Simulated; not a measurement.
Runs of the program on CsLiCr2Te2S3. The structure is trigonal, space group R32 (No. 155). The conventional cell has a = 6.639 Å, b = 6.639 Å, c = 20.639 Å, α = 90.00°, β = 90.00°, γ = 120.00°. Cs (site symmetry 32) is surrounded by 6 Te at 3.84 Å and 6 S at 4.04 Å and 2 Cr at 4.16 Å. Around Li (site symmetry 32) lie 3 S at 2.41 Å. Around Cr (site symmetry 3) lie 3 S at 2.24 Å and 1 Te at 2.45 Å. Around Te (site symmetry 3) lie 1 Cr at 2.45 Å. Around S (site symmetry 2) lie 2 Cr at 2.24 Å and 1 Li at 2.41 Å. The cell was built by a generator and needn't be a form met in nature.

```tsv
task	level	cell	k mesh	points for each segment of the path	target pressure (GPa)	gap on the mesh (eV)	pressure (GPa)	moment (μB)	relaxed volume (Å³/atom)
band structure	RPBE	as given	5 × 5 × 5	10	-	none	1.8	4.00	-
relaxation of cell and atoms	PBE+D4	relaxed	4 × 4 × 4	-	-	none	0.0	4.00	26.47
relaxation of cell and atoms	PBE	relaxed to 20 GPa	4 × 4 × 4	-	20	none	20.0	3.92	-
relaxation of cell and atoms	RPBE	relaxed	4 × 4 × 4	-	-	none	0.0	4.00	(a)
relaxation of cell and atoms	PBE	relaxed to 10 GPa	4 × 4 × 4	-	10	none	10.0	4.00	-
```

Alike in all rows: potentials or basis built-in PAW; spin collinear, ferromagnetic start; cutoff (eV) 420; smearing fermi-dirac 0.05 eV.

Task: Fill in the values left out.

Result: (a) 35.03.

Caveats: only a ferromagnetic start was run, and an antiferromagnetic order may lie lower in energy; the plane-wave basis is chosen anew once the cell has moved, so the energies of steps on either side of that aren't comparable (some runs); the volume moved by over 15 % (some runs); the PAW data sets come from PBE, with cores solved anew for the run's functional, which leaves a small shift of forces and pressure (some runs); spin-orbit coupling is left out, which moves the levels of the heavy elements (some runs); pairwise dispersion overbinds metals, which lowers pressure and volume (some runs).

A k mesh can miss the band edges, and the runs leave out spin-orbit coupling on Cs, Te.

A gap of «none» marks a metal or a gap under the smearing width.

Wall times with 9 atoms in the input: PBE+D4 cell relaxation, 40 s; RPBE band structure, 57 s; PBE cell relaxation (2 runs), 73 to 87 s each; RPBE cell relaxation, 3.2 min. They ran on 8 threads of various AMD EPYC, Arm Neoverse and Intel Xeon processors. Launch command: `dft run input.yaml --threads 8 --pin off --max-ram 20480MiB --backend cpu --events-out ev --progress --plain --runs-dir out`. Each time covers all that its run computed. The hosts were shared, and the program was a development build.
